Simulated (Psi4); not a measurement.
# C2F6O (SMILES FC(F)(F)OC(F)(F)F) at TPSS/def2-SVP

Aim: the vertical ionisation energy of C2F6O at TPSS/def2-SVP, from 2 runs. 

The results are computed with Psi4 1.11.

## (1) Starting point

C2F6O: 9 atoms, total charge 0, spin state singlet. As SMILES, `FC(F)(F)OC(F)(F)F`. The shape is that of a PBE0-D4/def2-TZVP optimisation.

Bond lengths: F1–C2 1.316 Å, C2–F3 1.325 Å, C2–F4 1.324 Å, C2–O5 1.371 Å, O5–C6 1.371 Å, C6–F7 1.316 Å, C6–F8 1.324 Å, C6–F9 1.325 Å. Some angles: F1–C2–F3 109.4°, F1–C2–F4 108.9°, F1–C2–O5 106.5°, F3–C2–F4 108.3°, F3–C2–O5 112.3°, F4–C2–O5 111.4°, C2–O5–C6 120.1°, O5–C6–F7 106.5°, O5–C6–F8 111.4°, O5–C6–F9 112.3°.

## (2) Energy and forces at TPSS/def2-SVP

File input.dat:

```
memory 2200 mb

molecule {
  0 1
  F      3.92437535    -0.72661859    -1.88925369
  C      1.46975339    -0.81161847    -1.49492454
  F      0.30211052     0.57315393    -3.22438299
  F      0.69424758    -3.17914295    -1.72917499
  O      1.07837221     0.07857481     0.90687957
  C     -1.29058846     0.82467648     1.64559241
  F     -1.25876547     0.92052339     4.13109249
  F     -1.85213947     3.09491786     0.75555030
  F     -3.06734675    -0.77444756     0.89862146
  units bohr
  symmetry c1
}

set {
  puream               true
  e_convergence        1e-09
  d_convergence        1e-08
  scf_type             pk
  dft_radial_points    99
  dft_spherical_points 590
}

e_tot, wfn = gradient('tpss/def2-SVP', return_wfn=True)
oeprop(wfn, 'LOWDIN_CHARGES', 'QUADRUPOLE', 'MAYER_INDICES')
```

The run is started by

```console
psi4 input.dat output.dat -n 1
```

output.dat:

```text
[...]
  Running in c1 symmetry.
[...]
  Nuclear repulsion =  565.577163981826175
[...]
  Multiplicity = 1
[...]
  Nalpha       = 37
  Nbeta        = 37
[...]
    Number of basis functions: 126
[...]
   @RKS iter   1:  -749.80695364975531    2.48724e-01   6.16383e-03 DIIS/ADIIS
[...]
   @RKS iter  11:  -749.99366542006226   -1.70530e-12   9.20250e-09 DIIS
[...]
    Orbital Energies [Eh]
    ---------------------
    Doubly Occupied:
       1A    -24.479791     2A    -24.479721     3A    -24.476226
       4A    -24.476198     5A    -24.474388     6A    -24.474303
       7A    -18.989138     8A    -10.319531     9A    -10.319511
      10A     -1.275962    11A     -1.259384    12A     -1.170436
      13A     -1.168005    14A     -1.165475    15A     -1.162520
      16A     -1.057725    17A     -0.727879    18A     -0.639779
      19A     -0.612503    20A     -0.590044    21A     -0.586114
      22A     -0.569011    23A     -0.563401    24A     -0.484794
      25A     -0.447537    26A     -0.444185    27A     -0.438195
      28A     -0.435268    29A     -0.419493    30A     -0.419323
      31A     -0.405250    32A     -0.392926    33A     -0.392339
      34A     -0.377498    35A     -0.376819    36A     -0.372167
[...]
  @RKS Final Energy:  -749.99366542006226
   => Energetics <=
    Nuclear Repulsion Energy =            565.5771639818261747
    One-Electron Energy =               -2165.2967766634719737
    Two-Electron Energy =                 932.0652409224564963
    DFT Exchange-Correlation Energy =     -82.3392936608731105
    Empirical Dispersion Energy =           0.0000000000000000
    VV10 Nonlocal Energy =                  0.0000000000000000
    Total Energy =                       -749.9936654200622570
[...]
  -Total Gradient:
     Atom            X                  Y                   Z
    ------   -----------------  -----------------  -----------------
       1       -0.016326075410    -0.000859576751     0.002358380015
       2       -0.002795294620     0.000694668162    -0.001105808828
       3        0.008398662572    -0.009923697671     0.011093441170
       4        0.005877265636     0.015720605047     0.001062841705
       5       -0.007985882575    -0.000582887886    -0.006722276070
       6       -0.001494837735    -0.001008648800    -0.002501365899
       7       -0.000497697117    -0.000365447664    -0.016503228390
       8        0.003364879233    -0.015043272138     0.006708104159
       9        0.011458133977     0.011367846634     0.005608933560
[...]
 Multipole Moments:
 ------------------------------------------------------------------------------------
     Multipole            Electronic (a.u.)      Nuclear  (a.u.)        Total (a.u.)
 ------------------------------------------------------------------------------------
 L = 1.  Multiply by 2.5417464519 to convert [e a0] to [Debye]
 Dipole X            :         -0.5692931            0.5431886           -0.0261045
 Dipole Y            :         -0.0414869            0.0395780           -0.0019090
 Dipole Z            :         -0.4787572            0.4568062           -0.0219510
 Magnitude           :                                                    0.0341604
 L = 2.  Multiply by 1.3450342976 to convert [e a0^2] to [Debye ang]
 Quadrupole XX       :       -340.1462824          305.8040612          -34.3422212
 Quadrupole XY       :         97.4943681          -97.4759106            0.0184575
[...]
```

Run time: 88 s. Hardware: 1 thread of Intel Xeon Platinum 8375C at 2.90GHz (Ice Lake), shared host; peak memory 0.89 GiB.

## (3) The doublet cation at the same level

File input.json:

```json
{
  "schema_name": "qcschema_input",
  "schema_version": 1,
  "molecule": {
    "schema_name": "qcschema_molecule",
    "schema_version": 2,
    "symbols": ["F", "C", "F", "F", "O", "C", "F", "F", "F"],
    "geometry": [3.92437535, -0.72661859, -1.88925369, 1.46975339, -0.81161847, -1.49492454, 0.30211052, 0.57315393, -3.22438299, 0.69424758, -3.17914295, -1.72917499, 1.07837221, 0.07857481, 0.90687957, -1.29058846, 0.82467648, 1.64559241, -1.25876547, 0.92052339, 4.13109249, -1.85213947, 3.09491786, 0.7555503, -3.06734675, -0.77444756, 0.89862146],
    "molecular_charge": 1,
    "molecular_multiplicity": 2,
    "fix_symmetry": "c1",
    "fix_com": true,
    "fix_orientation": true
  },
  "driver": "gradient",
  "model": {
    "method": "tpss",
    "basis": "def2-SVP"
  },
  "keywords": {
    "reference": "uks",
    "puream": true,
    "e_convergence": 1e-09,
    "d_convergence": 1e-08,
    "scf_type": "pk",
    "dft_radial_points": 99,
    "dft_spherical_points": 590,
    "maxiter": 100,
    "scf_properties": ["QUADRUPOLE", "WIBERG_LOWDIN_INDICES", "MAYER_INDICES"]
  }
}
```

The run is started by

```console
psi4 --qcschema input.json -n 1 --memory 2200MB
```

stdout, shortened:

```text
[...]
  Running in c1 symmetry.
[...]
  Nuclear repulsion =  565.577163981826061
[...]
  Multiplicity = 2
[...]
  Nalpha       = 37
  Nbeta        = 36
[...]
    Number of basis functions: 126
[...]
   @UKS iter   1:  -749.39648864098001    6.59189e-01   4.83692e-03 ADIIS/DIIS
[...]
   @UKS iter  19:  -749.51494298325485   -2.72848e-12   7.86892e-09 DIIS
[...]
   @S^2 Observed:                7.519158662E-01
[...]
  @UKS Final Energy:  -749.51494298325485
   => Energetics <=
    Nuclear Repulsion Energy =            565.5771639818260610
    One-Electron Energy =               -2145.9653407540786247
    Two-Electron Energy =                 912.7023102400090693
    DFT Exchange-Correlation Energy =     -81.8290764510113178
    Empirical Dispersion Energy =           0.0000000000000000
    VV10 Nonlocal Energy =                  0.0000000000000000
    Total Energy =                       -749.5149429832548549
[...]
 Multipole Moments:
[...]
  -Total Gradient:
     Atom            X                  Y                   Z
    ------   -----------------  -----------------  -----------------
       1       -0.004211396537    -0.003773872271    -0.007432679827
       2       -0.026864780651     0.019549123338     0.070154572704
       3        0.005992549004    -0.006258131643    -0.007549000444
       4        0.004930855690     0.006615404978    -0.013345852844
       5       -0.018912724901    -0.001383035994    -0.015912372105
       6        0.066060695789    -0.016687213298    -0.037189551822
       7       -0.008330595553     0.002859877159    -0.003110532571
       8       -0.011720402012    -0.007106839900     0.007635799027
       9       -0.006943053875     0.006184406394     0.006750317877
[...]
```

Run time: 3.4 min. Hardware: 1 thread of Intel Xeon Platinum 8375C at 2.90GHz (Ice Lake), shared host; peak memory 0.89 GiB.

## (4) Summary of results

At TPSS/def2-SVP:

| quantity | value |
| --- | --- |
| singlet C2F6O: total energy | -749.99367 Eh |
| singlet C2F6O: dipole moment | 0.09 D |
| singlet C2F6O: HOMO energy | -9.26 eV |
| singlet C2F6O: LUMO energy | 2.77 eV |
| singlet C2F6O: HOMO–LUMO gap | 12.03 eV |
| singlet C2F6O: largest force on an atom | 0.879 eV/Å |
| doublet cation: total energy | -749.51494 Eh |
| doublet cation: HOMO energy (highest over α and β) | -16.87 eV |
| doublet cation: LUMO energy (lowest over α and β) | -16.61 eV |
| doublet cation: ⟨S²⟩ | 0.752 |
| doublet cation: largest force on an atom | 3.992 eV/Å |
| vertical ionisation energy (to the doublet cation) | 13.027 eV |

In words: Removing an electron at fixed nuclei costs 13.03 eV (1257 kJ/mol). The largest force (singlet C2F6O) is 0.88 eV/Å: the shape isn't a stationary point for this species at this level. The negative HOMO energy of the first species, 9.26 eV, lies 3.76 eV below that difference.
